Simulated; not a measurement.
**EuOs (CsCl type): how the settings move a single-point run**

Question: which choices in the input matter for EuOs (CsCl type)?

Program: an electronic-structure code. Level of theory: reference: DFT PBE+U, scalar-relativistic, plane waves, PAW. These are calculated values, not measurements.

2 further runs of the same task are left out: 2 that didn't finish.

### 1 The starting structure

Symmetry: Pm-3m, No. 221, cubic system. Conventional cell: a = 3.522 Å, b = 3.522 Å, c = 3.522 Å, α = 90.00°, β = 90.00°, γ = 90.00°. Eu (site symmetry m-3m) is surrounded by 8 Os at 3.05 Å. Os (site symmetry m-3m) has 8 Eu at 3.05 Å as nearest neighbours.

Structure file:

```cif
data_structure
_symmetry_space_group_name_H-M 'P 1'
_symmetry_Int_Tables_number 1
_cell_length_a 3.5223
_cell_length_b 3.5223
_cell_length_c 3.5223
_cell_angle_alpha 90.000
_cell_angle_beta 90.000
_cell_angle_gamma 90.000
_cell_volume 43.70
loop_
_atom_site_label
_atom_site_type_symbol
_atom_site_fract_x
_atom_site_fract_y
_atom_site_fract_z
_atom_site_occupancy
Eu1 Eu 0.00000 0.00000 0.00000 1
Os1 Os 0.50000 0.50000 0.50000 1
```

### 2 Baseline

Contents of input.yaml:

```yaml
crystal:
  lattice:
    - [3.5222788475, 0.0, 0.0]
    - [0.0, 3.5222788475, 0.0]
    - [0.0, 0.0, 3.5222788475]
  atoms:
    - { symbol: Eu, position: [0.0, 0.0, 0.0], spin: 7.42 }
    - { symbol: Os, position: [0.5, 0.5, 0.5] }
basis:
  ecutwfc: 420
  ecutrho_ratio: 4
kpoints:
  mp_grid: { grid: [8, 8, 8] }
  band_path:
    path:
      - [[0.0, 0.0, 0.0], [0.0, 0.5, 0.0], [0.5, 0.5, 0.0], [0.0, 0.0, 0.0], [0.5, 0.5, 0.5], [0.0, 0.5, 0.0]]
      - [[0.5, 0.5, 0.5], [0.5, 0.5, 0.0]]
    npoints: 14
hamiltonian:
  xc: pbe
  hubbard: { sites: [{ species: Eu, l: f, u_eff: 6.0 }] }
scf:
  occupations: { method: gaussian, width: 0.05 }
  lower_state_search: "off"
  n_extra_bands: 18
output:
  forces: true
  stress: true
  eigenvalues: true
  populations: true
  hubbard: { sites: [{ species: Eu, l: f }] }
  dos: { projected: true, de: 0.02, nscf_kmesh: { grid: [12, 12, 12] } }
  bader: true
  write_density: true
  write_potential: true
  elf: true
  volumetric_format: npy
magnetization:
  spin_polarized: true
checkpoint:
  read: start.run
  write: ck
  compress: false
  write_wavefunctions: false
  write_every: 100000
```

Command:

```bash
$ dft run input.yaml --threads 2 --pin off --max-ram 2662MiB --backend cpu --events-out ev --progress --plain --runs-dir out
```

From the output:

```text
[...]
Basis set: ecut = 420 eV, 847 PW (Γ), exchange–correlation on 48×48×48 points (8 copies of the dense FFT grid, shifted against one another)
[...]
Magnetic group: BNS 221.92 (UNI 1594), of the structure as read, at distance tolerance 3.5e-5 Å
k-points: 35 of 512
[...]
SCF iter   1: F=—  HF=-20148.754321 eV  |F-HF|=—  |Δ(HF+E_count)|=         —  Δρ=1.66e-6 (↑1.60e-6 ↓1.66e-6)  dr2=8.66e-10  dr2_m=6.96e-10  M=5.807 μB ∫|m|=8.000 μB  β_m=0.30  ethr=5.75e-9  ⟨swp⟩=4.3  Hψ=19878  notcnv=0
preconditioner: auto → Kerker (q_TF=auto, 2.604 Å⁻¹)  [metal: Δε(μ)=0.008 eV  Ē_g=16.302 eV  σ=0.050 eV  W_gap=0.09  n_scr=18 (ndim 8)  ℏωp=26.9 eV  f_vac=0.000  D(μ)=2.75/eV (n_scr^D=26)]
[...]
SCF iter   2: F=-20148.754321 eV  HF=-20148.754321 eV  |F-HF|=3.64e-10  |Δ(HF+E_count)|=   2.92e-7  Δρ=1.48e-6 (↑1.23e-6 ↓1.48e-6)  dr2=2.95e-10  dr2_m=6.09e-10  M=5.807 μB ∫|m|=8.000 μB  ethr=2.62e-12  ⟨swp⟩=10.1  Hψ=12210  notcnv=0
[...]
SCF converged after 2 iterations
Magnetization: 5.8071 μB (19.4035 up, 13.5965 down)
[...]
Free energy (F): -20148.754321 eV
[...]
E sigma→0 (E₀):  -20148.752600 eV
[...]
Fermi energy:    16.114297 eV
[...]
  P = ⅓ Tr σ = 0.0012 GPa (0.012 kbar)
[...]
```

It took 15 s on 2 threads of Arm Neoverse V2, shared host; peak memory 0.47 GiB.

### 3 Variant: xc rpbe, preconditioner ldos, lower_state_search left out

Contents of input.yaml:

```yaml
crystal:
  lattice:
    - [3.5222788475, 0.0, 0.0]
    - [0.0, 3.5222788475, 0.0]
    - [0.0, 0.0, 3.5222788475]
  atoms:
    - { symbol: Eu, position: [0.0, 0.0, 0.0], spin: 7.0 }
    - { symbol: Os, position: [0.5, 0.5, 0.5] }
basis:
  ecutwfc: 420
  ecutrho_ratio: 4
kpoints:
  mp_grid: { grid: [8, 8, 8] }
hamiltonian:
  xc: rpbe
  hubbard: { sites: [{ species: Eu, l: f, u_eff: 6.0 }] }
scf:
  occupations: { method: gaussian, width: 0.05 }
  mixing: { preconditioner: ldos }
output:
  forces: true
  stress: true
magnetization:
  spin_polarized: true
```

Command:

```bash
$ dft run input.yaml --threads 2 --pin off --max-ram 2662MiB --backend cpu --events-out ev --progress --plain --runs-dir out
```

Standard output, shortened:

```text
Warning: RAYON_NUM_THREADS=2 ignored (pool sized by the plan → 2); use --threads N
Eu: projections on atomic orbitals take those of the free atom [Kr 4d10] 4f7 5s2 5p6 5d0 6s2, of charge +0.00 (hamiltonian.pseudopotentials.projection_atoms); the dataset's partial waves leave at most 1.0e-3 of an orbital's norm unspanned inside its sphere
Os: projections on atomic orbitals take those of the free atom [Kr 4d10 4f14] 5s2 5p6 5d6 6s2, of charge +0.00 (hamiltonian.pseudopotentials.projection_atoms); the dataset's partial waves leave at most 7.8e-5 of an orbital's norm unspanned inside its sphere
[...]
Pseudopotentials: kind: paw
Pseudopotential: Eu, paw, valence charge 17, recommended cutoff 420 eV (normal), Eu.paw
Pseudopotential: Os, paw, valence charge 16, recommended cutoff 420 eV (normal), Os.paw
Functional definition: RPBE
[...]
Crystal: 2 atoms, lattice volume = 43.699 Å³
Basis set: ecut = 420 eV, 847 PW (Γ), exchange–correlation on 48×48×48 points (8 copies of the dense FFT grid, shifted against one another)
Bands: 27, of which v1, the nominal top of the filled ones, is band 17 counted from 1 (16 counted from 0)
Symmetry: 48 space group operations
Space group: Pm-3m (ITA 221), of the structure as read, at distance tolerance 3.5e-5 Å
Magnetic group: BNS 221.92 (UNI 1594), of the structure as read, at distance tolerance 3.5e-5 Å
k-points: 35 of 512
[...]
spin=Collinear: LDOS preconditioning applied to the charge; magnetization (m = ρ↑ − ρ↓) channel mixes plain (no charge-response kernel on spin).
[...]
iteration 1: the SCF starts in the orbital order of the open f shells that the search before it chose, by its bands or by converging an SCF in each of two, with that order's moments; the next order that was found lies 182 meV higher
[...]
SCF iter  23: F=-20172.701090 eV  HF=-20172.701090 eV  |F-HF|=2.01e-8  |Δ(HF+E_count)|=   7.43e-9  Δρ=6.81e-6 (↑6.81e-6 ↓1.18e-6)  dr2=2.18e-8  dr2_m=4.41e-9  M=5.789 μB ∫|m|=8.050 μB  ethr=6.06e-12  ⟨swp⟩=2.3  Hψ=5525  notcnv=0
[...]
SCF converged after 38 iterations (15 of them in the search for the orbital order of the open f shells)
Magnetization: 5.7892 μB (19.3946 up, 13.6054 down)
Absolute magnetization: 8.0497 μB (∫|ρ↑−ρ↓|, with the PAW one-centre terms)
Spin contamination: 1.0370 ħ² per cell (⟨S²⟩ above its minimum at these occupations)
Per-site moments (μB) at R_I (Å): [(6.752947770353814, 1.2582829714733745), (-1.0870734809878733, 1.2582829714733745)]
Free energy (F): -20172.701090 eV
[...]
E sigma→0 (E₀):  -20172.699462 eV
Entropy (-TS):   -0.003256 eV (-1.628 meV/atom)
Fermi energy:    16.223215 eV
[...]
--- Forces (eV/Å), atoms counted from 1 ---
  atom   1  Eu     0.00000000    -0.00000000     0.00000000
  atom   2  Os    -0.00000000     0.00000000     0.00000000
[...]
--- Stress (GPa, compression-positive) ---
        2.949592       0.000000       0.000000
        0.000000       2.949592       0.000000
        0.000000       0.000000       2.949592
  P = ⅓ Tr σ = 2.9496 GPa (29.496 kbar)
Occupation matrices written to <dir>
```

It took 34 s on 2 threads of Arm Neoverse V2, shared host; peak memory 0.44 GiB.

A change of functional puts the total energy on another scale; the pressure goes from 0.0 to 2.9 GPa. The search for lower states changed too.

### 4 A further run, with the input changed

Contents of input.yaml:

```yaml
crystal:
  lattice:
    - [3.5222788475, 0.0, 0.0]
    - [0.0, 3.5222788475, 0.0]
    - [0.0, 0.0, 3.5222788475]
  atoms:
    - { symbol: Eu, position: [0.0, 0.0, 0.0], spin: 7.0 }
    - { symbol: Os, position: [0.5, 0.5, 0.5] }
basis:
  ecutwfc: 420
  ecutrho_ratio: 8
kpoints:
  mp_grid: { grid: [8, 8, 8] }
hamiltonian:
  xc: pbe
  hubbard: { sites: [{ species: Eu, l: f, u_eff: 6.0 }] }
scf:
  occupations: { method: gaussian, width: 0.05 }
  convergence: { dr2_threshold: 0.0001 }
output:
  forces: true
  stress: true
  write_density: true
  write_potential: true
  elf: true
  volumetric_format: npy
magnetization:
  spin_polarized: true
```

Command:

```bash
$ dft run input.yaml --threads 2 --pin off --max-ram 2662MiB --backend cpu --events-out ev --progress --plain --runs-dir out
```

Standard output, shortened:

```text
Warning: scf.convergence.dr2_threshold = 1e-4 eV is looser than this run's default, which is 1e-7 eV or tighter. The error in the forces grows as the threshold's square root, so leave the key out unless less accurate forces are enough
Warning: output.stress: scf.convergence.dr2_threshold = 1e-4 eV is looser than the 2e-10 eV advised for a printed stress (1e-10 eV for each atom of the cell: 2). What an SCF threshold leaves in a stress goes as its square root, and in the free energy as the threshold itself, and one [...]
Warning: RAYON_NUM_THREADS=2 ignored (pool sized by the plan → 2); use --threads N
Eu: projections on atomic orbitals take those of the free atom [Kr 4d10] 4f7 5s2 5p6 5d0 6s2, of charge +0.00 (hamiltonian.pseudopotentials.projection_atoms); the dataset's partial waves leave at most 1.0e-3 of an orbital's norm unspanned inside its sphere
Os: projections on atomic orbitals take those of the free atom [Kr 4d10 4f14] 5s2 5p6 5d6 6s2, of charge +0.00 (hamiltonian.pseudopotentials.projection_atoms); the dataset's partial waves leave at most 7.8e-5 of an orbital's norm unspanned inside its sphere
[...]
Pseudopotentials: kind: paw
[...]
SCF iter  19: F=-20148.754307 eV  HF=-20148.754321 eV  |F-HF|=1.31e-5  |Δ(HF+E_count)|=   2.60e-5  Δρ=1.44e-4 (↑1.44e-4 ↓3.71e-5)  dr2=1.65e-5  dr2_m=1.48e-6  M=5.807 μB ∫|m|=7.999 μB  ethr=3.56e-8  ⟨swp⟩=12.1  Hψ=15874  notcnv=0
[...]
SCF converged after 35 iterations (16 of them in the search for the orbital order of the open f shells)
Magnetization: 5.8066 μB (19.4033 up, 13.5967 down)
Absolute magnetization: 7.9993 μB (∫|ρ↑−ρ↓|, with the PAW one-centre terms)
Spin contamination: 1.0110 ħ² per cell (⟨S²⟩ above its minimum at these occupations)
Per-site moments (μB) at R_I (Å): [(6.742828976640789, 1.2582829714733745), (-1.0530755419637217, 1.2582829714733745)]
Free energy (F): -20148.754307 eV
[...]
E sigma→0 (E₀):  -20148.752587 eV
Entropy (-TS):   -0.003441 eV (-1.720 meV/atom)
Fermi energy:    16.114703 eV
[...]
--- Forces (eV/Å), atoms counted from 1 ---
  atom   1  Eu    -0.00000000     0.00000000     0.00000000
  atom   2  Os    -0.00000000     0.00000000     0.00000000
[...]
--- Stress (GPa, compression-positive) ---
        0.050568      -0.000000       0.000000
        0.000000       0.050568       0.000000
       -0.000000       0.000000       0.050568
  P = ⅓ Tr σ = 0.0506 GPa (0.506 kbar)
--- Band table (eV; the first three rows and the last of 70) ---
[... band rows left out ...]
[...]
Occupation matrices written to <dir>
```

Wall time 35 s (2 threads of Arm Neoverse V2, shared host); peak memory 0.47 GiB.

### 5 Can this result be trusted?

This run ends as converged, with warnings (filled band counts differ across k points, force scf threshold loose, open shell order in doubt). Its log warns: «scf.convergence.dr2_threshold = 1e-4 eV is looser than this run's default, which is 1e-7 eV or tighter. The error in the forces grows as the threshold's square root ...»

In the input, scf.convergence.dr2_threshold is 0.0001. The threshold is looser than the default, so the loop may stop short of self-consistency.

To undo it: delete scf.convergence.dr2_threshold (the default then holds).

Changing the numerical grids, convergence setting and search for lower states hardly moves the energy: 0.0 meV/atom.

[end of part 1 of 2]
